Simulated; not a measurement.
# ZrC: a trial structure relaxed

Where does this trial cell of ZrC go when cell and atoms are let free?

Program: an electronic-structure code. Level of theory: DFT PBE, scalar-relativistic, plane waves, PAW. These are calculated values, not measurements.

### 1 Starting point

It takes space group Fd-3m (No. 227, cubic). The conventional cell has a = 9.259 Å, b = 9.259 Å, c = 9.259 Å, α = 90.00°, β = 90.00°, γ = 90.00°. Zr (site symmetry -43m) is surrounded by 4 C at 2.00 Å. Zr (site symmetry -3m) has 2 C at 2.00 Å as nearest neighbours. Around C (site symmetry -3m) lie 2 Zr at 2.00 Å. C (site symmetry -43m) has 4 Zr at 2.00 Å as nearest neighbours.

Coordinates:

```cif
data_structure
_symmetry_space_group_name_H-M 'P 1'
_symmetry_Int_Tables_number 1
_cell_length_a 6.5470
_cell_length_b 6.5470
_cell_length_c 6.5470
_cell_angle_alpha 60.000
_cell_angle_beta 60.000
_cell_angle_gamma 60.000
_cell_volume 198.43
loop_
_atom_site_label
_atom_site_type_symbol
_atom_site_fract_x
_atom_site_fract_y
_atom_site_fract_z
_atom_site_occupancy
Zr1 Zr 0.75000 0.75000 0.75000 1
Zr2 Zr 0.50000 0.50000 0.50000 1
Zr3 Zr 0.12500 0.12500 0.12500 1
Zr4 Zr 0.12500 0.12500 0.62500 1
Zr5 Zr 0.12500 0.62500 0.12500 1
Zr6 Zr 0.62500 0.12500 0.12500 1
C1 C 0.62500 0.62500 0.62500 1
C2 C 0.62500 0.62500 0.12500 1
C3 C 0.62500 0.12500 0.62500 1
C4 C 0.12500 0.62500 0.62500 1
C5 C 0.00000 0.00000 0.00000 1
C6 C 0.25000 0.25000 0.25000 1
```

A structure generator made this guess: random cell by space group and Wyckoff sites (Fd-3m, No. 227). Its size is a rough estimate.

### 2 Probe: one point on a coarse mesh

Input file input.yaml:

```yaml
crystal:
  lattice:
    - [0.0, 4.62942053, 4.62942053]
    - [4.62942053, 0.0, 4.62942053]
    - [4.62942053, 4.62942053, 0.0]
  atoms:
    - { symbol: Zr, position: [0.75, 0.75, 0.75] }
    - { symbol: Zr, position: [0.5, 0.5, 0.5] }
    - { symbol: Zr, position: [0.125, 0.125, 0.125] }
    - { symbol: Zr, position: [0.125, 0.125, 0.625] }
    - { symbol: Zr, position: [0.125, 0.625, 0.125] }
    - { symbol: Zr, position: [0.625, 0.125, 0.125] }
    - { symbol: C, position: [0.625, 0.625, 0.625] }
    - { symbol: C, position: [0.625, 0.625, 0.125] }
    - { symbol: C, position: [0.625, 0.125, 0.625] }
    - { symbol: C, position: [0.125, 0.625, 0.625] }
    - { symbol: C, position: [0.0, 0.0, 0.0] }
    - { symbol: C, position: [0.25, 0.25, 0.25] }
basis:
  ecutwfc: 420
kpoints:
  mp_grid: { grid: [4, 4, 4] }
hamiltonian:
  xc: pbe
scf:
  occupations: { method: gaussian, width: 0.1 }
  lower_state_search: "off"
output:
  forces: true
  stress: true
  eigenvalues: true
```

Run with:

```
dft run input.yaml --threads 1 --pin off --max-ram 2560MiB --backend cpu --events-out ev --progress --plain --runs-dir out
```

Log (excerpt; [...] marks lines left out):

```text
Warning: RAYON_NUM_THREADS=1 ignored (pool sized by the plan → 1); use --threads N
[...]
Pseudopotentials: kind: paw
Pseudopotential: Zr, paw, valence charge 12, recommended cutoff 420 eV (normal), Zr.paw
Pseudopotential: C, paw, valence charge 4, recommended cutoff 420 eV (normal), C.paw
Functional definition: PBE
[...]
Crystal: 12 atoms, lattice volume = 198.431 Å³
Basis set: ecut = 420 eV, 3839 PW (Γ), exchange–correlation on 90×90×90 points (8 copies of the dense FFT grid, shifted against one another)
Bands: 60, of which v1, the nominal top of the filled ones, is band 48 counted from 1 (47 counted from 0)
Symmetry: 48 space group operations
Space group: Fd-3m (ITA 227), of the structure as read, at distance tolerance 5.8e-5 Å
k-points: 8 of 64
[...]
SCF iter   1: F=—  HF=-26598.905230 eV  |F-HF|=—  |Δ(HF+E_count)|=         —  Δρ=9.00e-3  dr2=2.57e-1  ethr=1.77e-3  ⟨swp⟩=5.1  Hψ=1849  notcnv=0
[...]
SCF iter   7: F=-26598.866957 eV  HF=-26598.866957 eV  |F-HF|=5.25e-9  |Δ(HF+E_count)|=   1.30e-7  Δρ=2.48e-6  dr2=1.03e-8  ethr=1.04e-10  ⟨swp⟩=9.2  Hψ=2002  notcnv=0
[...]
SCF converged after 7 iterations
Free energy (F): -26598.866957 eV
[...]
E sigma→0 (E₀):  -26598.861534 eV
Entropy (-TS):   -0.010847 eV (-0.904 meV/atom)
Fermi energy:    11.220168 eV
[...]
--- Forces (eV/Å), atoms counted from 1 ---
  atom   1  Zr     0.00000000     0.00000000    -0.00000000
  atom   2  Zr     0.00000000     0.00000000     0.00000000
  atom   3  Zr     0.00000000    -0.00000000     0.00000000
  atom   4  Zr    -0.00000000    -0.00000000     0.00000000
  atom   5  Zr    -0.00000000     0.00000000    -0.00000000
  atom   6  Zr     0.00000000    -0.00000000    -0.00000000
  atom   7  C      0.00000000    -0.00000000    -0.00000000
  atom   8  C      0.00000000     0.00000000    -0.00000000
[...]
--- Stress (GPa, compression-positive) ---
       17.137148       0.000000       0.000000
       -0.000000      17.137148       0.000000
        0.000000      -0.000000      17.137148
  P = ⅓ Tr σ = 17.1371 GPa (171.371 kbar)
--- Band table (eV; the first three rows and the last of 8) ---
[...]
```

Run time: 6.2 s. Hardware: 1 thread of Intel Xeon at 2.60GHz (Ice Lake), shared host; peak memory 0.52 GiB.

From the probe: pressure 17.1 GPa, largest force 0.00 eV/Å, gap on this mesh none (metal). A guess like this is first relaxed loosely on the coarse mesh.

### 3 A loose first relaxation

Changes to input.yaml since step 2:

```diff
@@ -31 +31,6 @@
   eigenvalues: true
+relax:
+  adjacent_minimum: "off"
+  f_tol: 0.04
+  max_steps: 70
+  cell: { stress_tol: 0.4 }
```

Run with:

```
dft run input.yaml --threads 1 --pin off --max-ram 2560MiB --backend cpu --events-out ev --progress --plain --runs-dir out
```

Log:

```text
Warning: RAYON_NUM_THREADS=1 ignored (pool sized by the plan → 1); use --threads N
Engine: dft, x86_64-unknown-linux-gnu
[... 4 set-up lines as earlier in the session ...]
  parameter kappa = 0.804
  parameter beta = 0.06672455060314922
  exchange = pbe_x(kappa = kappa, mu = beta*pi^2/3)
  correlation = pbe_c(beta = beta)
Crystal: 12 atoms, lattice volume = 198.431 Å³
Basis set: ecut = 420 eV, 3839 PW (Γ), exchange–correlation on 90×90×90 points (8 copies of the dense FFT grid, shifted against one another)
Bands: 60, of which v1, the nominal top of the filled ones, is band 48 counted from 1 (47 counted from 0)
[... 2 set-up lines as earlier in the session ...]
k-points: 8 of 64
Non-local potential: Zr, projectors of the file, l = 0: 3, l = 1: 2, l = 2: 2, l = 3: 2
Non-local potential: C, projectors of the file, l = 0: 2, l = 1: 2, l = 2: 1
PAW form: soft (Blöchl's): semilocal exchange-correlation on the pseudo side does not see the compensation charge
PAW one-centre angular grid: Zr, 590 points (default); XC on 64 Gauss nodes
PAW one-centre angular grid: C, 110 points (default); XC on 64 Gauss nodes
Initial density: superposition of atomic densities (neutral atoms: chi_scale 0, normalization atom), corrected by the library's trained network
Initial wavefunctions: pseudopotential atomic-orbital guess
Functional: x = pbe(κ = 0.804, μ = 0.2195149727645171), c = pbe(β = 0.06672455060314922)
SCF iter   1: F=—  HF=-26598.905230 eV  |F-HF|=—  |Δ(HF+E_count)|=         —  Δρ=9.00e-3  dr2=2.57e-1  ethr=1.77e-3  ⟨swp⟩=5.1  Hψ=1849  notcnv=0
preconditioner: auto → Resta (q_TF=auto, 2.417 Å⁻¹)  ε∞=11.5  [insulator: Δε(μ)=0.139 eV  Ē_g=5.634 eV  σ=0.100 eV  W_gap=0.67  n_scr=58 (ndim 8)  ℏωp=18.3 eV  f_vac=0.000  D(μ)=2.14/eV (n_scr^D=14)  ε∞_Penn≈11.5]
SCF iter   2: F=—  HF=-26598.871896 eV  |F-HF|=—  |Δ(HF+E_count)|=   3.33e-2  Δρ=3.67e-3  dr2=4.07e-2  ethr=2.68e-4  ⟨swp⟩=2.0  Hψ=606  notcnv=0
SCF iter   3: F=—  HF=-26598.866819 eV  |F-HF|=—  |Δ(HF+E_count)|=   5.08e-3  Δρ=9.74e-4  dr2=2.35e-3  ethr=4.24e-5  ⟨swp⟩=2.0  Hψ=586  notcnv=0
SCF iter   4: F=—  HF=-26598.866761 eV  |F-HF|=—  |Δ(HF+E_count)|=   5.76e-5  Δρ=2.28e-4  dr2=1.16e-4  ethr=2.45e-6  ⟨swp⟩=2.0  Hψ=657  notcnv=0
SCF iter   5: F=—  HF=-26598.866767 eV  |F-HF|=—  |Δ(HF+E_count)|=   5.40e-6  Δρ=5.64e-5  dr2=5.65e-6  ethr=1.21e-7  ⟨swp⟩=2.0  Hψ=820  notcnv=0
SCF iter   6: F=—  HF=-26598.866957 eV  |F-HF|=—  |Δ(HF+E_count)|=   1.90e-4  Δρ=1.31e-5  dr2=2.97e-7  ethr=5.89e-9  ⟨swp⟩=2.5  Hψ=759  notcnv=0
SCF iter   7: F=-26598.866957 eV  HF=-26598.866957 eV  |F-HF|=5.25e-9  |Δ(HF+E_count)|=   1.30e-7  Δρ=2.48e-6  dr2=1.03e-8  ethr=1.04e-10  ⟨swp⟩=9.2  Hψ=2002  notcnv=0
SCF 1 converged in 7 iterations: F = -26598.866957 eV  dr2 = 1.03e-8
relax step   1: F+E_penalty+E_count = -26598.86695720 eV  Δ(F+E_penalty+E_count) = +0.000e0 eV  max|allowed force component| = 1.380e-16 eV/Å  Δτ_max = 0.0000 Å  P = +17.137 GPa  Ω = 198.431 Å³  (7 SCF iters, dr2 threshold 1.00e-7 eV, accepted)
Crystal: 12 atoms, lattice volume = 226.774 Å³
Basis set: ecut = 420 eV, 4477 PW (Γ), exchange–correlation on 90×90×90 points (8 copies of the dense FFT grid, shifted against one another)
Initial density: handed on by an earlier stage of this run
Initial wavefunctions: those handed on with the density
iter 1 solved again at ethr=2.88e-3 eV; its pass at ethr=3.10e-3 eV (dr2=2.76e0 eV) is discarded
SCF iter   1: F=—  HF=-26600.617483 eV  |F-HF|=—  |Δ(HF+E_count)|=         —  Δρ=2.65e-2  dr2=2.88e0  ethr=2.88e-3  ⟨swp⟩=1.0  Hψ=2311  notcnv=0
preconditioner: auto → Resta (q_TF=auto, 2.364 Å⁻¹)  ε∞=12.6  [insulator: Δε(μ)=0.195 eV  Ē_g=5.021 eV  σ=0.100 eV  W_gap=0.72  n_scr=58 (ndim 8)  ℏωp=17.1 eV  f_vac=0.000  D(μ)=2.61/eV (n_scr^D=14)  ε∞_Penn≈12.6]
SCF iter   2: F=—  HF=-26600.120186 eV  |F-HF|=—  |Δ(HF+E_count)|=   4.97e-1  Δρ=8.86e-3  dr2=3.74e-1  ethr=2.88e-3  ⟨swp⟩=2.0  Hψ=721  notcnv=0
SCF iter   3: F=—  HF=-26600.046517 eV  |F-HF|=—  |Δ(HF+E_count)|=   7.37e-2  Δρ=2.25e-3  dr2=1.55e-2  ethr=3.90e-4  ⟨swp⟩=2.0  Hψ=744  notcnv=0  defer=5
SCF iter   4: F=—  HF=-26600.043860 eV  |F-HF|=—  |Δ(HF+E_count)|=   2.66e-3  Δρ=4.25e-4  dr2=5.99e-4  ethr=1.61e-5  ⟨swp⟩=2.0  Hψ=657  notcnv=0  defer=5
SCF iter   5: F=—  HF=-26600.044153 eV  |F-HF|=—  |Δ(HF+E_count)|=   2.93e-4  Δρ=1.06e-4  dr2=2.52e-5  ethr=6.24e-7  ⟨swp⟩=2.1  Hψ=659  notcnv=0  defer=10
SCF iter   6: F=—  HF=-26600.044161 eV  |F-HF|=—  |Δ(HF+E_count)|=   8.36e-6  Δρ=3.03e-5  dr2=2.09e-6  ethr=2.63e-8  ⟨swp⟩=2.0  Hψ=679  notcnv=0  defer=10
SCF iter   7: F=-26600.044162 eV  HF=-26600.044162 eV  |F-HF|=4.37e-8  |Δ(HF+E_count)|=   6.79e-7  Δρ=5.83e-6  dr2=4.20e-8  ethr=1.25e-9  ⟨swp⟩=9.0  Hψ=2004  notcnv=0
SCF 2 converged in 7 iterations: F = -26600.044162 eV  dr2 = 4.20e-8
relax step   2: F+E_penalty+E_count = -26600.04416204 eV  Δ(F+E_penalty+E_count) = -1.177e0 eV  max|allowed force component| = 8.038e-17 eV/Å  Δτ_max = 0.0000 Å  P = -1.653 GPa  Ω = 226.774 Å³  energy of the carried Pulay correction = -3.259e-2 eV  (7 SCF iters, dr2 threshold 1.20e-6 eV, accepted)
Crystal: 12 atoms, lattice volume = 223.961 Å³
Basis set: ecut = 420 eV, 4381 PW (Γ), exchange–correlation on 90×90×90 points (8 copies of the dense FFT grid, shifted against one another)
iter 1 solved again at ethr=2.49e-5 eV; its pass at ethr=3.10e-3 eV (dr2=2.39e-2 eV) is discarded
SCF iter   1: F=—  HF=-26600.068031 eV  |F-HF|=—  |Δ(HF+E_count)|=         —  Δρ=2.30e-3  dr2=2.15e-2  ethr=2.49e-5  ⟨swp⟩=1.6  Hψ=1763  notcnv=0
preconditioner: auto → Resta (q_TF=auto, 2.369 Å⁻¹)  ε∞=11.5  [insulator: Δε(μ)=0.137 eV  Ē_g=5.316 eV  σ=0.100 eV  W_gap=0.65  n_scr=58 (ndim 8)  ℏωp=17.2 eV  f_vac=0.000  D(μ)=2.78/eV (n_scr^D=14)  ε∞_Penn≈11.5]
SCF iter   2: F=—  HF=-26600.064328 eV  |F-HF|=—  |Δ(HF+E_count)|=   3.70e-3  Δρ=8.35e-4  dr2=3.24e-3  ethr=2.23e-5  ⟨swp⟩=2.0  Hψ=594  notcnv=0
SCF iter   3: F=—  HF=-26600.063706 eV  |F-HF|=—  |Δ(HF+E_count)|=   6.22e-4  Δρ=1.72e-4  dr2=7.31e-5  ethr=3.38e-6  ⟨swp⟩=2.0  Hψ=663  notcnv=0
SCF iter   4: F=—  HF=-26600.063892 eV  |F-HF|=—  |Δ(HF+E_count)|=   1.86e-4  Δρ=3.71e-5  dr2=4.79e-6  ethr=7.62e-8  ⟨swp⟩=2.0  Hψ=671  notcnv=0
iter 5 did not close the SCF: its close was put off for the readings that it lacked (scf_convergence_deferred on its scf_iter line)
SCF iter   5: F=-26600.063892 eV  HF=-26600.063892 eV  |F-HF|=2.23e-8  |Δ(HF+E_count)|=   1.45e-7  Δρ=1.03e-5  dr2=2.52e-7  ethr=4.99e-9  ⟨swp⟩=2.0  Hψ=651  notcnv=0
SCF iter   6: F=-26600.063892 eV  HF=-26600.063892 eV  |F-HF|=2.26e-10  |Δ(HF+E_count)|=   5.34e-8  Δρ=2.80e-6  dr2=1.49e-8  ethr=2.63e-10  ⟨swp⟩=3.2  Hψ=1683  notcnv=0
SCF 3 converged in 6 iterations: F = -26600.063892 eV  dr2 = 1.49e-8
relax step   3: F+E_penalty+E_count = -26600.06389182 eV  Δ(F+E_penalty+E_count) = -1.973e-2 eV  max|allowed force component| = 9.136e-17 eV/Å  Δτ_max = 0.0000 Å  P = -0.235 GPa  Ω = 223.961 Å³  energy of the carried Pulay correction = -2.955e-2 eV  (6 SCF iters, dr2 threshold 1.20e-6 eV, accepted)
Basis set: ecut = 420 eV, 4381 PW (Γ), exchange–correlation on 96×96×96 points (8 copies of the dense FFT grid, shifted against one another)
Initial wavefunctions: pseudopotential atomic-orbital guess (no wavefunctions were taken with the density)
iter 1 solved again at ethr=2.05e-7 eV; its pass at ethr=3.10e-3 eV (dr2=1.97e-4 eV) is discarded
SCF iter   1: F=—  HF=-26600.109592 eV  |F-HF|=—  |Δ(HF+E_count)|=         —  Δρ=5.02e-4  dr2=1.55e-4  ethr=2.05e-7  ⟨swp⟩=3.2  Hψ=3284  notcnv=0
preconditioner: auto → Resta (q_TF=auto, 2.369 Å⁻¹)  ε∞=11.5  [insulator: Δε(μ)=0.174 eV  Ē_g=5.295 eV  σ=0.100 eV  W_gap=0.74  n_scr=58 (ndim 8)  ℏωp=17.2 eV  f_vac=0.000  D(μ)=2.62/eV (n_scr^D=14)  ε∞_Penn≈11.5]
SCF iter   2: F=—  HF=-26600.109783 eV  |F-HF|=—  |Δ(HF+E_count)|=   1.91e-4  Δρ=2.54e-4  dr2=2.25e-5  ethr=1.61e-7  ⟨swp⟩=2.0  Hψ=663  notcnv=0
SCF iter   3: F=—  HF=-26600.109869 eV  |F-HF|=—  |Δ(HF+E_count)|=   8.66e-5  Δρ=4.90e-5  dr2=8.71e-7  ethr=2.35e-8  ⟨swp⟩=2.0  Hψ=669  notcnv=0
SCF iter   4: F=—  HF=-26600.109641 eV  |F-HF|=—  |Δ(HF+E_count)|=   2.28e-4  Δρ=2.18e-6  dr2=7.97e-9  ethr=9.07e-10  ⟨swp⟩=2.0  Hψ=672  notcnv=0
iter 5 did not close the SCF: its close was put off for the readings that it lacked (scf_convergence_deferred on its scf_iter line)
SCF iter   5: F=-26600.109641 eV  HF=-26600.109641 eV  |F-HF|=6.18e-11  |Δ(HF+E_count)|=   2.49e-9  Δρ=3.57e-7  dr2=3.11e-10  ethr=8.30e-12  ⟨swp⟩=2.0  Hψ=659  notcnv=0
SCF iter   6: F=-26600.109641 eV  HF=-26600.109641 eV  |F-HF|=0.00e0  |Δ(HF+E_count)|=  4.37e-11  Δρ=1.13e-7  dr2=3.10e-11  ethr=1.00e-12  ⟨swp⟩=2.2  Hψ=1508  notcnv=0
SCF 4 converged in 6 iterations: F = -26600.109641 eV  dr2 = 3.10e-11
relax step   4: F+E_penalty+E_count = -26600.10964138 eV  Δ(F+E_penalty+E_count) = -4.575e-2 eV  max|allowed force component| = 1.635e-16 eV/Å  Δτ_max = 0.0000 Å  P = -0.018 GPa  Ω = 223.961 Å³  stress off target by 1.79e-2 GPa  SCF on the basis re-selected at this cell (its energy is not comparable with the rows above)  (6 SCF iters)
basis re-selected at this cell: Δ(F+E_penalty+E_count) = -4.575e-2 eV, ΔP = +0.217 GPa vs the last step (what re-selecting the basis moved, of the pressure what is left beyond the Pulay correction that the steps carried, after the strain that the cell walked since its last selection, with what the two solves' SCF thresholds leave and, on support functions, any second-order correction that the steps lacked; it is no measure of the basis error at this ecutwfc). The dense FFT grid was sized anew with the basis: this SCF ran on 48×48×48 points, the steps before it on 45×45×45, so part of this shift can come from that change (see relax.cell in the input reference). This SCF's stress stands 1.79e-2 GPa from its target on what of the cell is left free (relax.cell.stress_tol is 4.00e-1 GPa) and its largest allowed force component is 1.64e-16 eV/Å (relax.f_tol is 4.00e-2 eV/Å): within both
SCF converged after 6 iterations
Free energy (F): -26600.109641 eV
Harris-Foulkes:  -26600.109641 eV  (|F-HF|=0.00e0)
Internal energy: -26600.096555 eV  (E = F + TS)
E sigma→0 (E₀):  -26600.103098 eV
Entropy (-TS):   -0.013086 eV (-1.091 meV/atom)
Fermi energy:    9.595125 eV
--- Per-component energies (eV) ---
  E_band       = -816.510248
  E_kinetic    = 2508.603935
  E_local      = -5416.275944  (includes V_loc(G=0)·N_el)
  E_nonlocal   = 640.145924
  E_hartree    = 1728.527476
  E_xc         = -1250.599901
  E_vxc        = -1491.912741  (∫ρ·V_xc dr)
  E_paw        = -18313.470795  (= ΣΔE_a)
  E_vpaw       = -514.126676  (= ΣTr[D̂ρ^β])
  E_aug_tail   = 0.000179  (compensation charges beyond the density's cutoff)
  E_ewald      = -6497.027428
  E_smearing   = -0.013086  (= −TS)
  E_closure    = -0.000000  (closes the sum)
  Σ components = -26600.109641   (vs F -26600.109641, Δ=0.00e0)
--- Forces (eV/Å), atoms counted from 1 ---
  atom   1  Zr     0.00000000    -0.00000000    -0.00000000
  atom   2  Zr     0.00000000     0.00000000     0.00000000
  atom   3  Zr     0.00000000    -0.00000000     0.00000000
  atom   4  Zr     0.00000000    -0.00000000     0.00000000
  atom   5  Zr     0.00000000    -0.00000000     0.00000000
  atom   6  Zr    -0.00000000    -0.00000000    -0.00000000
  atom   7  C      0.00000000    -0.00000000     0.00000000
  atom   8  C      0.00000000     0.00000000     0.00000000
  atom   9  C     -0.00000000    -0.00000000    -0.00000000
  atom  10  C     -0.00000000     0.00000000     0.00000000
  atom  11  C      0.00000000     0.00000000     0.00000000
  atom  12  C     -0.00000000    -0.00000000    -0.00000000
  max |Σ_I F_I| component: 8.33e-17 eV/Å
--- Stress (GPa, compression-positive) ---
       -0.017894      -0.000000       0.000000
       -0.000000      -0.017894      -0.000000
        0.000000      -0.000000      -0.017894
  P = ⅓ Tr σ = -0.0179 GPa (-0.179 kbar)
--- Band table (eV; the first three rows and the last of 8) ---
  k-point 0: bands = ["-40.1175", "-40.0668", "-40.0668", "-40.0668", "-37.2038", "-37.2018", "-18.6576", "-18.2597", "-18.2597", "-18.2597", "-18.1755", "-18.1755", "-18.0273", "-18.0273", "-18.0273", "-17.9494", "-17.9494", "-17.9494", "-15.5357", "-15.5357", "-15.5357", "-15.4913", "-15.4913", "-15.4913", "-1.9819", "0.3513", "1.4724", "1.5338", "1.5338", "1.5338", "4.6434", "4.6434", "4.6434", "7.0765", "7.0765", "7.0861", "7.0861", "7.0861", "7.8989", "8.7044", "8.7044", "8.7044", "8.8611", "8.8611", "9.4217", "9.5384", "9.5384", "9.5384", "9.7161", "9.7161", "9.7161", "9.9663", "9.9663", "9.9663", "10.3061", "10.3061", "10.3061", "11.2073", "11.2073", "11.4511"]
  k-point 1: bands = ["-40.1122", "-40.0721", "-40.0668", "-40.0668", "-37.2036", "-37.2020", "-18.5984", "-18.2501", "-18.2412", "-18.2412", "-18.1645", "-18.1645", "-18.0500", "-18.0500", "-18.0274", "-18.0273", "-17.9576", "-17.9576", "-15.5372", "-15.5372", "-15.5338", "-15.4937", "-15.4896", "-15.4896", "-1.7089", "0.4790", "0.9154", "1.4027", "1.5557", "1.5557", "4.7894", "4.7894", "5.1919", "6.8668", "6.9770", "6.9770", "7.1567", "7.1567", "7.7421", "8.0441", "8.1421", "8.1421", "8.7880", "8.7880", "8.8090", "8.9971", "8.9971", "9.5402", "9.5402", "9.9130", "10.0673", "10.0695", "10.4735", "10.4735", "10.8193", "10.8193", "11.3564", "11.5000", "11.5000", "11.7403"]
  k-point 2: bands = ["-40.1049", "-40.0795", "-40.0668", "-40.0668", "-37.2033", "-37.2023", "-18.5236", "-18.2246", "-18.2246", "-18.2043", "-18.1572", "-18.1186", "-18.1186", "-18.1080", "-18.1080", "-18.0273", "-17.9634", "-17.9634", "-15.5386", "-15.5386", "-15.5326", "-15.4954", "-15.4881", "-15.4881", "-1.3132", "0.2691", "0.7063", "1.2005", "1.5781", "1.5781", "4.9619", "4.9619", "5.9741", "6.6763", "6.8817", "6.9414", "6.9414", "7.1326", "7.1326", "7.8172", "7.8172", "8.1270", "8.3934", "8.3934", "8.4021", "8.7637", "8.7637", "9.8568", "9.8568", "9.8999", "10.2364", "10.3254", "10.3254", "10.4076", "11.3618", "11.3618", "11.7608", "11.7608", "12.0534", "12.0534"]
  k-point 7: bands = ["-40.0922", "-40.0922", "-40.0668", "-40.0668", "-37.2028", "-37.2028", "-18.3781", "-18.3781", "-18.1856", "-18.1856", "-18.1308", "-18.1308", "-18.1236", "-18.1236", "-18.0589", "-18.0589", "-17.9979", "-17.9979", "-15.5427", "-15.5427", "-15.5135", "-15.5135", "-15.4845", "-15.4845", "-0.5705", "-0.5705", "0.9470", "0.9470", "1.5713", "1.5713", "5.4270", "5.4270", "6.2491", "6.2491", "6.6146", "6.6146", "6.7979", "6.7979", "7.3759", "7.3759", "8.0143", "8.0143", "8.1196", "8.1196", "8.5460", "8.5460", "8.6490", "8.6490", "10.8030", "10.8030", "10.8316", "10.8316", "10.9061", "10.9061", "11.1625", "11.1625", "11.7055", "11.7055", "11.7541", "11.7541"]
--- Relaxed structure (3 steps of the walk, 3 accepted, 1 SCFs on fresh bases) ---
  F+E_penalty+E_count = -26600.10964138 eV   max|allowed force component| = 1.635e-16 eV/Å   (the final SCF, on the basis selected at the relaxed cell)
  cell:  # Å, volume = 223.9613 Å³
    - [7.32459729728741e-34, 4.820006772735436, 4.820006772735436]
    - [4.820006772735436, -4.936141656867603e-33, 4.820006772735436]
    - [4.820006772735436, 4.820006772735436, 1.0190744065791185e-34]
  atoms:
    - { symbol: Zr, position: [0.7499999999999999, 0.7499999999999999, 0.7499999999999999] }
    - { symbol: Zr, position: [0.5, 0.5, 0.5] }
    - { symbol: Zr, position: [0.125, 0.125, 0.125] }
    - { symbol: Zr, position: [0.125, 0.125, 0.625] }
    - { symbol: Zr, position: [0.125, 0.625, 0.125] }
    - { symbol: Zr, position: [0.625, 0.125, 0.125] }
    - { symbol: C, position: [0.625, 0.625, 0.625] }
    - { symbol: C, position: [0.625, 0.625, 0.125] }
    - { symbol: C, position: [0.625, 0.125, 0.625] }
    - { symbol: C, position: [0.125, 0.625, 0.625] }
    - { symbol: C, position: [5.2932723395571576e-33, -1.3731537730550803e-33, -3.3680258123871485e-33] }
    - { symbol: C, position: [0.25, 0.25, 0.25] }
```

It took 22 s on 1 thread of Intel Xeon at 2.60GHz (Ice Lake), shared host; peak memory 0.56 GiB.

Relaxation path:

```csv
step,E - E(step 1) (eV/cell),largest force component (eV/Å),pressure (GPa),volume (Å³)
1,0.0000,0.0000,17.14,198.43
2,-1.1772,0.0000,-1.65,226.77
3,-1.1969,0.0000,-0.24,223.96
4,-1.2427,0.0000,-0.02,223.96
```

Step 1 is the start. Step 4 repeats the geometry before it on a plane-wave basis chosen anew for that cell, so its energy need not be comparable with the rows above.

|  | before | after | change |
| --- | --- | --- | --- |
| a (Å) | 6.547 | 6.817 | +4.1 % |
| b (Å) | 6.547 | 6.817 | +4.1 % |
| c (Å) | 6.547 | 6.817 | +4.1 % |
| volume (Å³/atom) | 16.54 | 18.66 | +12.9 % |
| shortest distance (Å) | 2.005 | 2.087 | +4.1 % |
| space group (0.01 Å) | Fd-3m | Fd-3m | same |

The run keeps the 48 symmetry operations of the start, so it could not have lowered the symmetry.

(Continued in part 2 of 2.)
